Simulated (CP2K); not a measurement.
**BLYP-D3(BJ)/DZVP-MOLOPT-SR-GTH (core potential) run of BCl2F (SMILES FB(Cl)Cl)**

What is the vertical ionisation energy of BCl2F at BLYP-D3(BJ)/DZVP-MOLOPT-SR-GTH (core potential)? 

The calculation is run with CP2K 2026.2.

2 further runs of the same task are left out: 2 set aside as unsound or not needed.

## Step 1: The molecule

BCl2F: 4 atoms, total charge 0, spin state singlet. As SMILES, `FB(Cl)Cl`. Geometry: relaxed at PBE0-D4/def2-TZVP.

Bond lengths: F1–B2 1.310 Å, B2–Cl3 1.739 Å, B2–Cl4 1.739 Å. Angles: F1–B2–Cl3 119.3°, F1–B2–Cl4 119.3°, Cl3–B2–Cl4 121.5°.

## Step 2: A single-point energy at BLYP-D3(BJ)/DZVP-MOLOPT-SR-GTH (core potential)

Input file mol.inp:

```
&GLOBAL
  PROJECT_NAME mol
  RUN_TYPE ENERGY
  PRINT_LEVEL MEDIUM
&END GLOBAL

&FORCE_EVAL
  METHOD QS
  &DFT
    BASIS_SET_FILE_NAME BASIS_MOLOPT
    POTENTIAL_FILE_NAME GTH_POTENTIALS
    &QS
      METHOD GPW
      EPS_DEFAULT 1.0E-10
    &END QS
    &MGRID
      CUTOFF 400
      REL_CUTOFF 50
      NGRIDS 4
    &END MGRID
    &POISSON
      PERIODIC NONE
      POISSON_SOLVER MULTIPOLE
    &END POISSON
    &SCF
      SCF_GUESS ATOMIC
      EPS_SCF 1.0E-06
      MAX_SCF 100
      ADDED_MOS 10
      &DIAGONALIZATION
        ALGORITHM STANDARD
      &END DIAGONALIZATION
      &MIXING
        METHOD DIRECT_P_MIXING
        ALPHA 0.4
      &END MIXING
    &END SCF
    &XC
      &XC_FUNCTIONAL BLYP
      &END XC_FUNCTIONAL
      &VDW_POTENTIAL
        POTENTIAL_TYPE PAIR_POTENTIAL
        &PAIR_POTENTIAL
          TYPE DFTD3(BJ)
          PARAMETER_FILE_NAME dftd3.dat
          REFERENCE_FUNCTIONAL BLYP
          R_CUTOFF 15
        &END PAIR_POTENTIAL
      &END VDW_POTENTIAL
    &END XC
    &PRINT
      &MOMENTS
        PERIODIC F
        REFERENCE COM
        MAX_MOMENT 1
      &END MOMENTS
      &MO ON
        ENERGIES T
        OCCUPATION_NUMBERS T
        NDIGITS 6
        &EACH
          QS_SCF 0
        &END EACH
        ADD_LAST NUMERIC
      &END MO
      &HIRSHFELD OFF
      &END HIRSHFELD
    &END PRINT
  &END DFT
  &SUBSYS
    &CELL
      ABC 10 9 8.4
      PERIODIC NONE
    &END CELL
    &COORD
      F      0.114370    -1.165320    -0.781190
      B      0.007910    -0.080610    -0.054040
      Cl    -1.549540     0.373780     0.571420
      Cl     1.427260     0.872140     0.263810
    &END COORD
    &TOPOLOGY
      &CENTER_COORDINATES
      &END CENTER_COORDINATES
    &END TOPOLOGY
    &KIND F
      BASIS_SET DZVP-MOLOPT-SR-GTH-q7
      POTENTIAL GTH-BLYP-q7
    &END KIND
    &KIND B
      BASIS_SET DZVP-MOLOPT-SR-GTH-q3
      POTENTIAL GTH-BLYP-q3
    &END KIND
    &KIND Cl
      BASIS_SET DZVP-MOLOPT-SR-GTH-q7
      POTENTIAL GTH-BLYP-q7
    &END KIND
  &END SUBSYS
&END FORCE_EVAL
```

The run is started by

```bash
$ OMP_NUM_THREADS=1 cp2k.psmp -i mol.inp -o mol.out
```

What it wrote:

```text
CP2K| version string:                                       CP2K version 2026.2
[...]
 GLOBAL| Method name                                                        CP2K
[...]
 GLOBAL| Run type                                                         ENERGY
[...]
 DFT| Spin restricted Kohn-Sham (RKS) calculation                            RKS
 DFT| Multiplicity                                                             1
[...]
 DFT| Charge                                                                   0
[...]
 FUNCTIONAL| BECKE88:
 FUNCTIONAL| LYP:
[...]
 QS| Method:                                                                 GPW
[...]
 QS| Density cutoff [a.u.]:                                                200.0
[...]
 QS| Relative density cutoff [a.u.]:                                        25.0
[...]
                             - Atoms:                                          4
[...]
                             - Spherical basis functions:                     52
[...]
 Number of electrons:                                                         24
[...]
     1 P_Mix/Diag. 0.40E+00    0.6     1.45851903       -57.0280848028 -5.70E+01
[...]
    13 DIIS/Diag.  0.48E-06    0.6     0.00000066       -57.0529157343 -1.34E-11
  *** SCF run converged in    13 steps ***
[...]
  Overlap energy of the core charge distribution:               0.00000189869600
  Self energy of the core charge distribution:               -138.05446765318658
  Core Hamiltonian energy:                                     35.74703683109635
  Hartree energy:                                              56.74195094273768
  Exchange-correlation energy:                                -11.48034414170819
  Dispersion energy:                                           -0.00709361189951
  Total energy:                                               -57.05291573426423
[...]
                     Mulliken Population Analysis
 #  Atom  Element  Kind  Atomic population                           Net charge
       1     F        1          7.140981                             -0.140981
       2     B        2          2.758265                              0.241735
       3     Cl       3          7.050241                             -0.050241
       4     Cl       3          7.050513                             -0.050513
 # Total charge                             24.000000                 -0.000000
[...]
  Dipole moment [Debye]
    X= -0.3500014E-01 Y=  0.2913686E+00 Z=  0.1947299E+00  Total=      0.3521937
 ENERGY| Total FORCE_EVAL ( QS ) energy [hartree]            -57.052915734264232
[...]
```

Run time: 8.7 s. Hardware: 1 thread of Arm Neoverse V2, shared host; peak memory 0.71 GiB.

## Step 3: The doublet cation

Input file mol.inp:

```
&FORCE_EVAL
   METHOD QS
   &DFT
      BASIS_SET_FILE_NAME BASIS_MOLOPT
      POTENTIAL_FILE_NAME GTH_POTENTIALS
      CHARGE 1
      MULTIPLICITY 2
      UKS T
      &QS
         METHOD GPW
         EPS_DEFAULT 1.0E-10
      &END QS
      ! plane-wave cutoff in Ry
      &MGRID
         CUTOFF 400
         REL_CUTOFF 50
         NGRIDS 4
      &END MGRID
      ! no periodic images
      &POISSON
         PERIODIC NONE
         POISSON_SOLVER MULTIPOLE
      &END POISSON
      ! SCF settings
      &SCF
         SCF_GUESS ATOMIC
         EPS_SCF 1.0E-06
         MAX_SCF 50
         &OT
            MINIMIZER DIIS
            PRECONDITIONER FULL_ALL
         &END OT
         &OUTER_SCF
            EPS_SCF 1.0E-06
            MAX_SCF 10
         &END OUTER_SCF
      &END SCF
      &XC
         &XC_FUNCTIONAL BLYP
         &END XC_FUNCTIONAL
         &VDW_POTENTIAL
            POTENTIAL_TYPE PAIR_POTENTIAL
            &PAIR_POTENTIAL
               TYPE DFTD3(BJ)
               PARAMETER_FILE_NAME dftd3.dat
               REFERENCE_FUNCTIONAL BLYP
               R_CUTOFF 15
            &END PAIR_POTENTIAL
         &END VDW_POTENTIAL
      &END XC
      ! extra output
      &PRINT
         &MOMENTS
            PERIODIC F
            REFERENCE COM
            MAX_MOMENT 1
         &END MOMENTS
         &MO_CUBES
            NLUMO 3
            NHOMO -1
            WRITE_CUBE F
         &END MO_CUBES
         &HIRSHFELD OFF
         &END HIRSHFELD
      &END PRINT
   &END DFT
   &SUBSYS
      ! box in angstrom
      &CELL
         ABC 10 9 8.4
         PERIODIC NONE
      &END CELL
      &COORD
         F      0.114370    -1.165320    -0.781190
         B      0.007910    -0.080610    -0.054040
         Cl    -1.549540     0.373780     0.571420
         Cl     1.427260     0.872140     0.263810
      &END COORD
      &TOPOLOGY
         &CENTER_COORDINATES
         &END CENTER_COORDINATES
      &END TOPOLOGY
      &KIND F
         BASIS_SET DZVP-MOLOPT-SR-GTH-q7
         POTENTIAL GTH-BLYP-q7
      &END KIND
      &KIND B
         BASIS_SET DZVP-MOLOPT-SR-GTH-q3
         POTENTIAL GTH-BLYP-q3
      &END KIND
      &KIND Cl
         BASIS_SET DZVP-MOLOPT-SR-GTH-q7
         POTENTIAL GTH-BLYP-q7
      &END KIND
   &END SUBSYS
&END FORCE_EVAL
&GLOBAL
   PROJECT mol
   RUN_TYPE ENERGY
   PRINT_LEVEL MEDIUM
&END GLOBAL
```

The run is started by

```bash
$ OMP_NUM_THREADS=1 cp2k.psmp -i mol.inp > mol.out 2>&1
```

What it wrote:

```text
CP2K| version string:                                       CP2K version 2026.2
[...]
 GLOBAL| Method name                                                        CP2K
[...]
 GLOBAL| Run type                                                         ENERGY
[...]
 DFT| Spin unrestricted (spin-polarized) Kohn-Sham calculation               UKS
 DFT| Multiplicity                                                             2
[...]
 DFT| Charge                                                                   1
[...]
 FUNCTIONAL| BECKE88:
 FUNCTIONAL| LYP:
[...]
 QS| Method:                                                                 GPW
[...]
 QS| Density cutoff [a.u.]:                                                200.0
[...]
 QS| Relative density cutoff [a.u.]:                                        25.0
[...]
                             - Atoms:                                          4
[...]
                             - Spherical basis functions:                     52
[...]
 Number of electrons:                                                         12
[...]
     1 OT DIIS     0.15E+00    1.2     0.11687499       -54.4771975695 -5.45E+01
[...]
    11 OT DIIS     0.15E+00    1.2     0.00000094       -56.6427144868 -2.09E-09
  *** SCF run converged in    11 steps ***
[...]
  Overlap energy of the core charge distribution:               0.00000189869600
  Self energy of the core charge distribution:               -138.05446765318658
  Core Hamiltonian energy:                                     35.28752887515111
  Hartree energy:                                              57.25110516986711
  Exchange-correlation energy:                                -11.11978916543341
  Dispersion energy:                                           -0.00709361189951
  Total energy:                                               -56.64271448680527
[...]
                     Mulliken Population Analysis
 #  Atom  Element  Kind  Atomic population (alpha,beta) Net charge  Spin moment
       1     F        1         3.553047     3.497153    -0.050200     0.055894
       2     B        2         1.288932     1.343170     0.367899    -0.054238
       3     Cl       3         3.578923     3.079835     0.341242     0.499087
       4     Cl       3         3.579099     3.079842     0.341059     0.499257
 # Total charge and spin       12.000000    11.000000     1.000000     1.000000
[...]
  Dipole moment [Debye]
    X= -0.1261776E+00 Y=  0.1274256E+01 Z=  0.8550845E+00  Total=      1.5397467
[...]
 HOMO - LUMO gap [eV] :    0.594716
 ENERGY| Total FORCE_EVAL ( QS ) energy [hartree]            -56.642714486805268
[...]
```

Run time: 77 s. Hardware: 1 thread of Arm Neoverse V2, shared host; peak memory 0.9 GiB.

## Step 4: Summary of results

At BLYP-D3(BJ)/DZVP-MOLOPT-SR-GTH (core potential):

| quantity | value |
| --- | --- |
| singlet BCl2F: total energy | -57.05292 Eh |
| singlet BCl2F: dipole moment | 0.35 D |
| singlet BCl2F: HOMO energy | -7.63 eV |
| singlet BCl2F: LUMO energy | -1.69 eV |
| singlet BCl2F: HOMO–LUMO gap | 5.95 eV |
| singlet BCl2F: dispersion energy | -18.62 kJ/mol |
| doublet cation: total energy | -56.64271 Eh |
| doublet cation: HOMO energy (highest over α and β) | -15.27 eV |
| doublet cation: LUMO energy (lowest over α and β) | -14.68 eV |
| doublet cation: dispersion energy | -18.62 kJ/mol |
| doublet cation: ⟨S²⟩ | 0.753 |
| vertical ionisation energy (to the doublet cation) | 11.162 eV |

What this shows: Removing an electron at fixed nuclei costs 11.16 eV (1077 kJ/mol). −ε(HOMO) before ionisation, 7.63 eV, is 3.53 eV below this ionisation energy.
